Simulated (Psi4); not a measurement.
**MP2/cc-pVDZ run of B2H4F2 (SMILES [BH2-]1[F+][BH2-][F+]1)**

Aim: the vertical singlet–triplet gap of B2H4F2 at MP2/cc-pVDZ, from 2 runs. 

The calculation is run with Psi4 1.11.

### Step 1. The structure to begin with

B2H4F2 has 8 atoms, charge 0, and is taken as a singlet. As SMILES, `[BH2-]1[F+][BH2-][F+]1`. Geometry: relaxed at PBE0-D4/def2-TZVP.

Bond lengths: B1–F2 1.538 Å, F2–B3 1.538 Å, B1–F4 1.538 Å, B3–F4 1.538 Å, B1–H5 1.190 Å, B1–H6 1.190 Å, B3–H7 1.190 Å, B3–H8 1.190 Å. Some angles: B1–F2–B3 91.9°, F2–B1–F4 88.1°, F2–B3–F4 88.1°, B1–F4–B3 91.9°, F2–B1–H5 110.0°, F2–B1–H6 110.0°, F4–B1–H5 110.0°, F4–B1–H6 110.0°, F2–B3–H7 110.0°, F2–B3–H8 110.0°.

### Step 2. A single-point energy at MP2/cc-pVDZ

File run.py:

```python
import numpy as np
from ase.calculators.psi4 import Psi4
from ase import Atoms

atoms = Atoms(['B', 'F', 'B', 'F', 'H', 'H', 'H', 'H'], positions=[
    [-0.488000, 0.947300, -0.293800],
    [0.637300, 0.536000, 0.670600],
    [0.488000, -0.947200, 0.293900],
    [-0.636800, -0.535900, -0.671100],
    [-0.036000, 1.557300, -1.210300],
    [-1.440200, 1.308400, 0.322000],
    [1.440200, -1.309100, -0.321600],
    [0.035400, -1.556800, 1.210300],
])
calc = Psi4(atoms=atoms, method='mp2', basis='cc-pVDZ', memory='2200MB', num_threads=1, charge=0, multiplicity=1, label='calc')
calc.psi4.set_options({'puream': True, 'e_convergence': 1e-09, 'd_convergence': 1e-08, 'scf_type': 'pk', 'num_frozen_docc': 4, 'mp2_type': 'conv'})
atoms.calc = calc

print(f'energy: {atoms.get_potential_energy():.6f} eV')
```

On the command line:

```sh
$ python run.py
```

calc.dat:

```text
[...]
  Running in c1 symmetry.
[...]
  Nuclear repulsion =  118.500675990828697
[...]
  Multiplicity = 1
[...]
  Nalpha       = 16
  Nbeta        = 16
[...]
    Number of basis functions: 76
[...]
   @RHF iter   1:  -250.60587206470677   -9.07983e-01   3.03204e-03 ADIIS/DIIS
[...]
   @RHF iter  10:  -250.63418328180424   -7.10543e-13   2.40716e-09 DIIS
[...]
    Orbital Energies [Eh]
    ---------------------
    Doubly Occupied:
       1A    -26.364738     2A    -26.364690     3A     -7.697695
       4A     -7.697671     5A     -1.702226     6A     -1.641549
       7A     -0.864646     8A     -0.864627     9A     -0.779004
      10A     -0.775273    11A     -0.712202    12A     -0.684651
      13A     -0.635593    14A     -0.571636    15A     -0.516901
      16A     -0.480718
[...]
  @RHF Final Energy:  -250.63418328180424
   => Energetics <=
    Nuclear Repulsion Energy =            118.5006759908286966
    One-Electron Energy =                -581.5620730962732523
    Two-Electron Energy =                 212.4272138236403009
    Total Energy =                       -250.6341832818042406
[...]
 Multipole Moments:
 ------------------------------------------------------------------------------------
     Multipole            Electronic (a.u.)      Nuclear  (a.u.)        Total (a.u.)
 ------------------------------------------------------------------------------------
 L = 1.  Multiply by 2.5417464519 to convert [e a0] to [Debye]
 Dipole X            :          0.0009771           -0.0010280           -0.0000510
 Dipole Y            :          0.0006409           -0.0003753            0.0002657
 Dipole Z            :         -0.0005186            0.0007458            0.0002271
 Magnitude           :                                                    0.0003532
[...]
	SCS-MP2 Total Energy (a.u.)        :  -251.19532492943048
	SOS-MP2 Total Energy (a.u.)        :  -251.14948465046947
	SCSN-MP2 Total Energy (a.u.)       :  -250.87621995471827
[...]
	SOS-PI-MP2 Total Energy (a.u.)     :  -251.23536821191368
[...]
	MP2 Total Energy (a.u.)            :  -251.20112192590827
[...]
```

The script printed:

```text
energy: -6835.530698 eV
```

Run time: 3.6 s. Hardware: 1 thread of Intel Xeon 6975P-C (Granite Rapids), shared host; peak memory 0.34 GiB.

### Step 3. The triplet at the same level

File b2f2h4.json:

```json
{
  "schema_name": "qcschema_input",
  "schema_version": 1,
  "molecule": {
    "schema_name": "qcschema_molecule",
    "schema_version": 2,
    "symbols": ["B", "F", "B", "F", "H", "H", "H", "H"],
    "geometry": [-0.92218635, 1.79013756, -0.55520154, 1.20432246, 1.0128932, 1.26725034, 0.92218635, -1.78994859, 0.55539051, -1.2033776, -1.01270423, -1.2681952, -0.06803014, 2.94287049, -2.28713553, -2.72158356, 2.47251766, 0.60849181, 2.72158356, -2.47384047, -0.60773592, 0.0668963, -2.94192563, 2.28713553],
    "molecular_charge": 0,
    "molecular_multiplicity": 3,
    "fix_symmetry": "c1",
    "fix_com": true,
    "fix_orientation": true
  },
  "driver": "energy",
  "model": {
    "method": "mp2",
    "basis": "cc-pVDZ"
  },
  "keywords": {
    "reference": "uhf",
    "puream": true,
    "e_convergence": 1e-09,
    "d_convergence": 1e-08,
    "scf_type": "pk",
    "num_frozen_docc": 4,
    "mp2_type": "conv",
    "maxiter": 100
  }
}
```

On the command line:

```sh
$ psi4 --qcschema b2f2h4.json -n 1 --memory 2200MB
```

stdout:

```text
[...]
  Running in c1 symmetry.
[...]
  Nuclear repulsion =  118.500675984207220
[...]
  Multiplicity = 3
[...]
  Nalpha       = 17
  Nbeta        = 15
[...]
    Number of basis functions: 76
[...]
   @UHF iter   1:  -250.23712671310784   -5.39237e-01   2.77609e-03 ADIIS/DIIS
[...]
   @UHF iter  16:  -250.26742645086389   -1.39266e-12   6.08274e-09 DIIS
[...]
   @S^2 Observed:                2.016669239E+00
[...]
    Orbital Energies [Eh]
    ---------------------
    Alpha Occupied:
       1A    -26.399685     2A    -26.399657     3A     -7.705537
       4A     -7.705439     5A     -1.732298     6A     -1.673546
       7A     -0.890296     8A     -0.886867     9A     -0.814902
      10A     -0.795063    11A     -0.748069    12A     -0.708362
      13A     -0.697498    14A     -0.612346    15A     -0.578651
      16A     -0.541678    17A     -0.109580
    Alpha Virtual:
      18A      0.156251    19A      0.184780    20A      0.237143
      21A      0.266881    22A      0.270164    23A      0.311944
      24A      0.324277    25A      0.344343    26A      0.441513
[...]
  @UHF Final Energy:  -250.26742645086389
   => Energetics <=
    Nuclear Repulsion Energy =            118.5006759842072199
    One-Electron Energy =                -580.8158404502734129
    Two-Electron Energy =                 212.0477380152023272
    Total Energy =                       -250.2674264508638942
  UHF NO Occupations:
  HONO-2 :   15  A 1.9977955
  HONO-1 :   16  A 1.0000000
  HONO-0 :   17  A 1.0000000
  LUNO+0 :   18  A 0.0022045
  LUNO+1 :   19  A 0.0017227
[...]
 Multipole Moments:
 ------------------------------------------------------------------------------------
     Multipole            Electronic (a.u.)      Nuclear  (a.u.)        Total (a.u.)
 ------------------------------------------------------------------------------------
 L = 1.  Multiply by 2.5417464519 to convert [e a0] to [Debye]
 Dipole X            :         -0.0071970            0.0073699            0.0001729
 Dipole Y            :         -0.0029781            0.0022676           -0.0007104
 Dipole Z            :          0.0071063           -0.0068030            0.0003033
 Magnitude           :                                                    0.0007916
[...]
	SCS-MP2 Total Energy (a.u.)        :  -250.88439946280181
	SOS-MP2 Total Energy (a.u.)        :  -250.82890053316606
	SCSN-MP2 Total Energy (a.u.)       :  -250.56046079934075
[...]
	SOS-PI-MP2 Total Energy (a.u.)     :  -250.92247954688310
[...]
	MP2 Total Energy (a.u.)            :  -250.90181830835635
[...]
```

The result, in JSON:

```text
{
 "driver": "energy",
 "model": {
  "method": "mp2",
  "basis": "cc-pVDZ"
 },
 "success": true,
 "return_result": -250.90181830835635,
 "properties": {
  "calcinfo_nbasis": 76,
  "calcinfo_nmo": 76,
  "calcinfo_nalpha": 17,
  "calcinfo_nbeta": 15,
  "calcinfo_natom": 8,
  "nuclear_repulsion_energy": 118.50067598420722,
  "return_energy": -250.90181830835635,
  "scf_one_electron_energy": -580.8158404502734,
  "scf_two_electron_energy": 212.04773801520233,
  "scf_dipole_moment": [0.0001728716595923302, -0.0007104250705191051, 0.00030333546613903195],
  "scf_total_energy": -250.2674264508639,
  "scf_iterations": 16,
  "mp2_same_spin_correlation_energy": -0.16649678890731046,
  "mp2_opposite_spin_correlation_energy": -0.46789506858515145,
  "mp2_singles_energy": 0.0,
  "mp2_doubles_energy": -0.6343918574924619,
  "mp2_correlation_energy": -0.6343918574924601,
  "mp2_total_energy": -250.90181830835635
 }
}
```

It took 3.9 s on 1 thread of Intel Xeon 6975P-C (Granite Rapids), shared host; peak memory 0.33 GiB.

### Step 4. Outcome

Level: MP2/cc-pVDZ, 4 core orbitals frozen.

| quantity | value |
| --- | --- |
| singlet: total energy | -251.20112 Eh |
| singlet: HOMO energy (Hartree–Fock orbitals) | -13.08 eV |
| singlet: LUMO energy (Hartree–Fock orbitals) | 4.19 eV |
| singlet: HOMO–LUMO gap (Hartree–Fock orbitals) | 17.27 eV |
| singlet: correlation energy (4 core orbitals frozen) | -566.9 mEh |
| triplet: total energy | -250.90182 Eh |
| triplet: HOMO energy (Hartree–Fock orbitals) (highest over α and β) | -2.98 eV |
| triplet: correlation energy (4 core orbitals frozen) | -634.4 mEh |
| triplet: ⟨S²⟩ of the reference determinant | 2.017 |
| vertical energy of the triplet above the singlet | 8.144 eV |

At this shape the triplet lies 8.14 eV (786 kJ/mol) above the singlet.
